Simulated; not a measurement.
# LaBi: the cost of one run

The runs shown are made with an electronic-structure code. PAW datasets, plane waves. Spin-unpolarised throughout. Whether this structure exists isn't addressed.

## Step 1: The structure to begin with

The cell was relaxed beforehand with r2SCAN.

The symmetry is P6_3/mmc (No. 194, hexagonal); conventional cell a = 5.640 Å, c = 6.594 Å, 45.41 Å³ an atom. Near La stand 5 Bi at 3.26–3.30 Å; near Bi stand 5 La at 3.26–3.30 Å.

As a file:

```xyz
4
Lattice="5.6397 0.0000 0.0000 -2.8198 4.8841 0.0000 0.0000 0.0000 6.5939" Properties=species:S:1:pos:R:3 pbc="T T T"
La    0.0000    3.2561   -0.4121
La    2.8198    1.6280    2.8849
Bi    0.0000    3.2561    2.8849
Bi    2.8198    1.6280    6.1818
```

## Step 2: PBE bands along the symmetry lines

Input file input.yaml:

```yaml
crystal:
  lattice:
    - [5.639685915, 0.0, 0.0]
    - [-2.8198429575, 4.8841112717, 0.0]
    - [0.0, 0.0, 6.5939490062]
  atoms:
    - { symbol: La, position: [0.3333333333, 0.6666666667, -0.0625] }
    - { symbol: La, position: [0.6666666667, 0.3333333333, 0.4375] }
    - { symbol: Bi, position: [0.3333333333, 0.6666666667, 0.4375] }
    - { symbol: Bi, position: [0.6666666667, 0.3333333333, 0.9375] }
kpoints:
  mp_grid: { grid: [6, 6, 4] }
  band_path:
    path:
      - [[0.0, 0.0, 0.0], [0.5, 5.655171701099e-17, 0.0], [0.3333333333333, 0.3333333333333, 0.0], [0.0, 0.0, 0.0], [0.0, 0.0, 0.5], [0.5, 5.655171701099e-17, 0.5], [0.3333333333333, 0.3333333333333, 0.5], [0.0, 0.0, 0.5]]
      - [[0.5, 5.655171701099e-17, 0.5], [0.5, 5.655171701099e-17, 0.0]]
      - [[0.3333333333333, 0.3333333333333, 0.5], [0.3333333333333, 0.3333333333333, 0.0]]
    npoints: 10
hamiltonian:
  xc: pbe
scf:
  occupations: { method: fermi_dirac, width: 0.02 }
  n_extra_bands: 5
output:
  forces: true
  stress: true
  eigenvalues: true
```

Launch:

```console
> dft run input.yaml --threads 2 --pin off --max-ram 2211MiB --backend cpu --events-out ev --progress --plain --runs-dir out
```

**Question.** How long does this run take on 2 threads of Arm Neoverse V1, shared host, and how much memory does it need?

About 10 s, with a peak of 0.56 GiB.
